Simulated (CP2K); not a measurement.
**doublet C2H5FSi+ at PM3**

Aim: a single-point energy of doublet C2H5FSi+. 

The calculation is run with CP2K 2026.2.

2 further runs of the same task are left out: 1 that didn't finish, 1 set aside as unsound or not needed.

**1. The structure to begin with**

C2H5FSi+: 9 atoms, total charge +1, spin state doublet. SMILES of the parent species: `F/C=C/[SiH3]`. The coordinates come from a PBE0-D4/def2-TZVP relaxation. That shape belongs to the parent species and isn't relaxed for this state.

Bond lengths: F1–C2 1.336 Å, C2–C3 1.322 Å, C3–Si4 1.852 Å, C2–H5 1.086 Å, C3–H6 1.087 Å, Si4–H7 1.487 Å, Si4–H8 1.487 Å, Si4–H9 1.487 Å. Some angles: F1–C2–C3 122.8°, C2–C3–Si4 121.1°, F1–C2–H5 111.4°, C3–C2–H5 125.9°, C2–C3–H6 117.6°, Si4–C3–H6 121.3°, C3–Si4–H7 110.8°, C3–Si4–H8 110.8°, C3–Si4–H9 108.6°, H7–Si4–H8 107.9°.

**2. The energy at PM3**

molecule.inp

```
&GLOBAL
 PROJECT_NAME molecule
 RUN_TYPE ENERGY
 PRINT_LEVEL MEDIUM
&END GLOBAL
&FORCE_EVAL
 METHOD QS
 &DFT
  CHARGE 1
  MULTIPLICITY 2
  LSD T
  # Quickstep
  &QS
   METHOD PM3
   EPS_DEFAULT 1.0E-10
   &SE
    &COULOMB
     CUTOFF [angstrom] 50
     RC_RANGE [angstrom] 0
    &END COULOMB
    &EXCHANGE
     CUTOFF [angstrom] 50
     RC_RANGE [angstrom] 0
    &END EXCHANGE
   &END SE
  &END QS
  # cluster boundary conditions
  &POISSON
   PERIODIC NONE
   POISSON_SOLVER ANALYTIC
  &END POISSON
  # self-consistent field
  &SCF
   SCF_GUESS ATOMIC
   EPS_SCF 1.0E-06
   MAX_SCF 40
   &OT
    MINIMIZER CG
    PRECONDITIONER FULL_ALL
   &END OT
   &OUTER_SCF
    EPS_SCF 1.0E-06
    MAX_SCF 10
   &END OUTER_SCF
  &END SCF
  &PRINT
   &MOMENTS
    PERIODIC F
    REFERENCE COM
    MAX_MOMENT 1
   &END MOMENTS
   &MO_CUBES
    NLUMO 5
    NHOMO -1
    WRITE_CUBE F
   &END MO_CUBES
   &HIRSHFELD OFF
   &END HIRSHFELD
  &END PRINT
 &END DFT
 # atoms, cell and kinds
 &SUBSYS
  &CELL
   ABC 15.1 16.7 15.2
   PERIODIC NONE
  &END CELL
  &COORD
   F     -1.259900     2.360900     0.506400
   C     -0.578300     1.355000    -0.048000
   C     -0.336700     0.219900     0.584900
   Si     0.614100    -1.145000    -0.228900
   H     -0.264200     1.599600    -1.058100
   H     -0.716100     0.118100     1.598600
   H      1.843700    -1.465600     0.542800
   H     -0.206700    -2.381600    -0.316300
   H      0.992500    -0.707600    -1.598500
  &END COORD
  &TOPOLOGY
   &CENTER_COORDINATES
   &END CENTER_COORDINATES
  &END TOPOLOGY
 &END SUBSYS
&END FORCE_EVAL
```

The run is started by

```
$ OMP_NUM_THREADS=1 cp2k.psmp molecule.inp > molecule.out
```

The program printed:

```text
CP2K| version string:                                       CP2K version 2026.2
 CP2K| Input file name                                              molecule.inp

 GLOBAL| Basis set file name                                           BASIS_SET
 GLOBAL| Potential file name                                           POTENTIAL
 GLOBAL| Coordinate file name                                      __STD_INPUT__
 GLOBAL| Method name                                                        CP2K
 GLOBAL| Project name                                                   molecule
 GLOBAL| Run type                                                         ENERGY
 GLOBAL| FFT library                                                       FFTW3
 GLOBAL| Diagonalization library                                       ScaLAPACK
 GLOBAL| Global print level                                               MEDIUM
 GLOBAL| Total number of message passing processes                             1
 GLOBAL| Number of threads for this process                                    1
 GLOBAL| CPU model name                     Intel(R) Xeon(R) Processor @ 2.70GHz

 CELL| Volume [angstrom^3]:                                          3832.984000
 CELL| Vector a [angstrom]:      15.100     0.000     0.000   |a| =    15.100000
 CELL| Vector b [angstrom]:       0.000    16.700     0.000   |b| =    16.700000
 CELL| Vector c [angstrom]:       0.000     0.000    15.200   |c| =    15.200000
 CELL| Angle (b,c), alpha [degree]:                                    90.000000
 CELL| Angle (a,c), beta  [degree]:                                    90.000000
 CELL| Angle (a,b), gamma [degree]:                                    90.000000
 CELL| Numerically orthorhombic:                                             YES
 CELL| Periodicity                                                          NONE

 GENERATE|  Preliminary Number of Bonds generated:                             0
 GENERATE|  Achieved consistency in connectivity generation.

                                   2008 - 2015

 SEMIEMPIRICAL|                             Coulomb Integral cutoff/taper values
 SEMIEMPIRICAL| Cutoff [a.u.]                                             94.486
 SEMIEMPIRICAL| Taper  [a.u.]                                             94.486
 SEMIEMPIRICAL| Range  [a.u.]                                              0.000

 SEMIEMPIRICAL|                            Exchange Integral cutoff/taper values
 SEMIEMPIRICAL| Cutoff [a.u.]                                             94.486
 SEMIEMPIRICAL| Taper  [a.u.]                                             94.486
 SEMIEMPIRICAL| Range  [a.u.]                                              0.000

 ATOMIC KIND INFORMATION

  1. Atomic kind: F                                     Number of atoms:       1

     Orbital Basis Set                                           Fluorine_STO-6G

       Number of orbital shell sets:                                           2
       Number of orbital shells:                                               2
       Number of primitive Cartesian functions:                               12
       Number of Cartesian basis functions:                                    4
       Number of spherical basis functions:                                    4
       Norm type:                                                              2

     AE Potential information for                                       Fluorine
       Gaussian exponent of the core charge distribution:               3.858025
       Electronic configuration (s p d ...):                       2   5   0   0

  2. Atomic kind: C                                     Number of atoms:       2

     Orbital Basis Set                                             Carbon_STO-6G

       Number of orbital shell sets:                                           2
       Number of orbital shells:                                               2
       Number of primitive Cartesian functions:                               12
       Number of Cartesian basis functions:                                    4
       Number of spherical basis functions:                                    4
       Norm type:                                                              2

     AE Potential information for                                         Carbon
       Gaussian exponent of the core charge distribution:               3.373250
       Electronic configuration (s p d ...):                       2   2   0   0

  3. Atomic kind: Si                                    Number of atoms:       1

     Orbital Basis Set                                            Silicon_STO-6G

       Number of orbital shell sets:                                           2
       Number of orbital shells:                                               2
       Number of primitive Cartesian functions:                               12
       Number of Cartesian basis functions:                                    4
       Number of spherical basis functions:                                    4
       Norm type:                                                              2

     AE Potential information for                                        Silicon
       Gaussian exponent of the core charge distribution:               1.623245
       Electronic configuration (s p d ...):                       2   2   0   0

  4. Atomic kind: H                                     Number of atoms:       5

     Orbital Basis Set                                           Hydrogen_STO-6G

       Number of orbital shell sets:                                           1
       Number of orbital shells:                                               1
       Number of primitive Cartesian functions:                                6
       Number of Cartesian basis functions:                                    1
       Number of spherical basis functions:                                    1
       Norm type:                                                              2

     AE Potential information for                                       Hydrogen
       Gaussian exponent of the core charge distribution:              12.500000
       Electronic configuration (s p d ...):                       1   0   0   0

 MOLECULE KIND INFORMATION

 All atoms are their own molecule, skipping detailed information

 TOTAL NUMBERS AND MAXIMUM NUMBERS

  Total number of            - Atomic kinds:                                   4
                             - Atoms:                                          9
                             - Shell sets:                                    13
                             - Shells:                                        13
                             - Primitive Cartesian functions:                 78
                             - Cartesian basis functions:                     21
                             - Spherical basis functions:                     21

  Maximum angular momentum of the orbital basis functions:                     1

 MODULE QUICKSTEP: ATOMIC COORDINATES IN ANGSTROM

   Atom Kind Element         X             Y             Z       Z(eff)     Mass
      1    1 F     9      5.998200     10.721250      8.106350   7.0000  18.9984
      2    2 C     6      6.679800      9.715350      7.551950   4.0000  12.0107
      3    2 C     6      6.921400      8.580250      8.184850   4.0000  12.0107
      4    3 Si   14      7.872200      7.215350      7.371050   4.0000  28.0855
      5    4 H     1      6.993900      9.959950      6.541850   1.0000   1.0079
      6    4 H     1      6.542000      8.478450      9.198550   1.0000   1.0079
      7    4 H     1      9.101800      6.894750      8.142750   1.0000   1.0079
      8    4 H     1      7.051400      5.978750      7.283650   1.0000   1.0079
      9    4 H     1      8.250600      7.652750      6.001450   1.0000   1.0079

 SCF PARAMETERS         Density guess:                                    ATOMIC
                        --------------------------------------------------------
                        max_scf:                                              40
                        max_scf_history:                                       0
                        max_diis:                                              4
                        --------------------------------------------------------
                        eps_scf:                                        1.00E-06
                        eps_scf_history:                                0.00E+00
                        eps_diis:                                       0.00E+00
                        eps_eigval:                                     1.00E-05
                        --------------------------------------------------------
                        level_shift [a.u.]:                             0.000000
                        --------------------------------------------------------
                        Outer loop SCF in use
                        No variables optimised in outer loop
                        eps_scf                                         1.00E-06
                        max_scf                                               10
                        No outer loop optimization
                        step_size                                       5.00E-01

 PW_GRID| Information for grid number                                          1
 PW_GRID| Cutoff [a.u.]                                                      1.0
 PW_GRID| spherical cutoff:                                                   NO
 PW_GRID|   Bounds   1             -7       7                Points:          15
 PW_GRID|   Bounds   2             -7       7                Points:          15
 PW_GRID|   Bounds   3             -7       7                Points:          15
 PW_GRID| Volume element (a.u.^3)   7.664         Volume (a.u.^3)     25866.2585
 PW_GRID| Grid span                                                    FULLSPACE

 POISSON| Solver                                                        ANALYTIC
 POISSON| Periodicity                                                       NONE

 Extrapolation method: initial_guess

 Spin 1

 Number of electrons:                                                         12
 Number of occupied orbitals:                                                 12
 Number of molecular orbitals:                                                12

 Spin 2

 Number of electrons:                                                         11
 Number of occupied orbitals:                                                 11
 Number of molecular orbitals:                                                11

 Number of orbital functions:                                                 21
 Number of independent orbital functions:                                     21

 SCF WAVEFUNCTION OPTIMIZATION

  ----------------------------------- OT ---------------------------------------
  Minimizer      : CG                  : conjugate gradient
  Preconditioner : FULL_ALL            : diagonalization, state selective
  Precond_solver : DEFAULT
  Line search    : 2PNT                : 2 energies, one gradient
  stepsize       :    0.15000000                  energy_gap     :    0.08000000
  eps_taylor     :   0.10000E-15                  max_taylor     :             4
  ----------------------------------- OT ---------------------------------------

  Step     Update method      Time    Convergence         Total energy    Change
  ------------------------------------------------------------------------------
     1 OT CG       0.15E+00    0.0     0.22938335       -25.5318411354 -2.55E+01
     - OT LS       0.19E+00    0.0                      -27.8253282656
     2 OT CG       0.19E+00    0.0     0.13136365       -27.8880134512 -2.36E+00
     - OT LS       0.17E+00    0.0                      -28.5743553536
     3 OT CG       0.17E+00    0.0     0.11471420       -28.6022929488 -7.14E-01
     - OT LS       0.15E+00    0.0                      -29.0136798233
[... 71 lines of this table left out ...]
     - OT LS       0.21E+00    0.0                      -29.9905584818
    40 OT CG       0.21E+00    0.0     0.00032587       -29.9905585985 -7.05E-06

  Leaving inner SCF loop after reaching    40 steps.

  Core-core repulsion energy [eV]:                           1279.14282370209162
  Core Hamiltonian energy [eV]:                             -1290.03757734848864
  Two-electron integral energy [eV]:                        -1610.37969690167597
  Electronic energy [eV]:                                   -2095.22742579932674

  Total energy [eV]:                                         -816.08460209723512

  Atomic reference energy [eV]:                               824.76896902332908
  Heat of formation [kcal/mol]:                               200.26627475601111

  outer SCF iter =    1 RMS gradient =   0.33E-03 energy =        -29.9905585985

  ----------------------------------- OT ---------------------------------------
  Minimizer      : CG                  : conjugate gradient
  Preconditioner : FULL_ALL            : diagonalization, state selective
  Precond_solver : DEFAULT
  Line search    : 2PNT                : 2 energies, one gradient
  stepsize       :    0.15000000                  energy_gap     :    0.08000000
  eps_taylor     :   0.10000E-15                  max_taylor     :             4
  ----------------------------------- OT ---------------------------------------

  Step     Update method      Time    Convergence         Total energy    Change
  ------------------------------------------------------------------------------
     1 OT CG       0.15E+00    0.0     0.00032663       -29.9905648136 -6.22E-06
     - OT LS       0.60E+00    0.0                      -29.9905718125
     2 OT CG       0.60E+00    0.0     0.00010040       -29.9905840421 -1.92E-05
     - OT LS       0.11E+01    0.0                      -29.9905861825
     3 OT CG       0.11E+01    0.0     0.00003192       -29.9905867744 -2.73E-06
     - OT LS       0.14E+01    0.0                      -29.9905870987
[... 5 lines of this table left out ...]
     - OT LS       0.95E+00    0.0                      -29.9905871968
     7 OT CG       0.95E+00    0.0     0.00000062       -29.9905871968 -8.25E-10

  *** SCF run converged in     7 steps ***

  Core-core repulsion energy [eV]:                           1279.14282370209162
  Core Hamiltonian energy [eV]:                             -1290.12594483460020
  Two-electron integral energy [eV]:                        -1610.20451832428125
  Electronic energy [eV]:                                   -2095.22820399674083

  Total energy [eV]:                                         -816.08538029464921

  Atomic reference energy [eV]:                               824.76896902332908
  Heat of formation [kcal/mol]:                               200.24832909590037

  outer SCF iter =    2 RMS gradient =   0.62E-06 energy =        -29.9905871968
  outer SCF loop converged in   2 iterations or   92 steps

 POPULATION ANALYSIS

 # Atom  Element  Kind  Atomic population (alpha,beta)   Net charge  Spin moment
      1     F        1           3.540089     3.476137    -0.016227     0.063952
      2     C        2           2.032228     1.639677     0.328095     0.392550
      3     C        2           2.305536     1.848457    -0.153993     0.457079
      4     Si       3           1.532819     1.690613     0.776568    -0.157795
      5     H        4           0.415149     0.444751     0.140100    -0.029602
      6     H        4           0.416516     0.445917     0.137568    -0.029401
      7     H        4           0.596514     0.448083    -0.044597     0.148431
      8     H        4           0.596513     0.448068    -0.044582     0.148445
      9     H        4           0.564636     0.558296    -0.122931     0.006340
 # Total charge and spin        12.000000    11.000000     1.000000

 SE_DIPOLE| Dipole type                                             non-periodic
 SE_DIPOLE| Moment [a.u.]          -0.26172480       0.50081959       0.09067642
 SE_DIPOLE| Moment [Debye]         -0.66523802       1.27295631       0.23047645
 SE_DIPOLE| Derivative [a.u.]       0.00000000       0.00000000       0.00000000

 *** WARNING in qs_scf_post_se.F:140 :: Printing of MO cube files not ***
 *** implemented for Semi-Empirical method.                           ***

 ENERGY| Total FORCE_EVAL ( QS ) energy [hartree]            -29.990587196763315

 MEMORY| Estimated peak process memory [MiB]                                 187

 -------------------------------------------------------------------------------
 ----                             MULTIGRID INFO                            ----
 -------------------------------------------------------------------------------
 total grid count     :          1806              cutoff [a.u.]            1.00

 -------------------------------------------------------------------------------
 -                                                                             -
 -                                T I M I N G                                  -
 -                                                                             -
 -------------------------------------------------------------------------------
 SUBROUTINE                       CALLS  ASD         SELF TIME        TOTAL TIME
                                MAXIMUM       AVERAGE  MAXIMUM  AVERAGE  MAXIMUM
 CP2K                                 1  1.0    0.005    0.005    1.150    1.150
 qs_energies                          1  2.0    0.000    0.000    1.140    1.140
 scf_env_do_scf                       1  3.0    0.000    0.000    1.134    1.134
 scf_env_do_scf_inner_loop           92  4.0    0.009    0.009    1.108    1.108
 qs_scf_new_mos                      92  5.0    0.001    0.001    0.995    0.995
 qs_scf_loop_do_ot                   92  6.0    0.001    0.001    0.994    0.994
 ot_scf_mini                         92  7.0    0.002    0.002    0.930    0.930
 dbcsr_multiply_generic            2580 10.0    0.049    0.049    0.785    0.785
 ot_mini                             92  8.0    0.001    0.001    0.432    0.432
 make_m2s                          5160 11.0    0.027    0.027    0.388    0.388
 qs_ot_get_p                        188  8.0    0.001    0.001    0.385    0.385
 qs_ot_get_derivative                94  9.0    0.001    0.001    0.358    0.358
 make_images                       5160 12.0    0.050    0.050    0.241    0.241
 qs_ot_get_derivative_diag           78 10.0    0.001    0.001    0.237    0.237
 qs_ot_p2m_diag                     158  9.0    0.005    0.005    0.213    0.213
 -------------------------------------------------------------------------------

 -------------------------------------------------------------------------------
```

It took 2.3 s on 1 thread of Intel Xeon at 2.70GHz, shared host; peak memory 0.19 GiB.

**3. Summary of results**

Level: PM3.

| quantity | value |
| --- | --- |
| total energy | -29.99059 Eh |
| heat of formation | 200.2 kcal/mol |
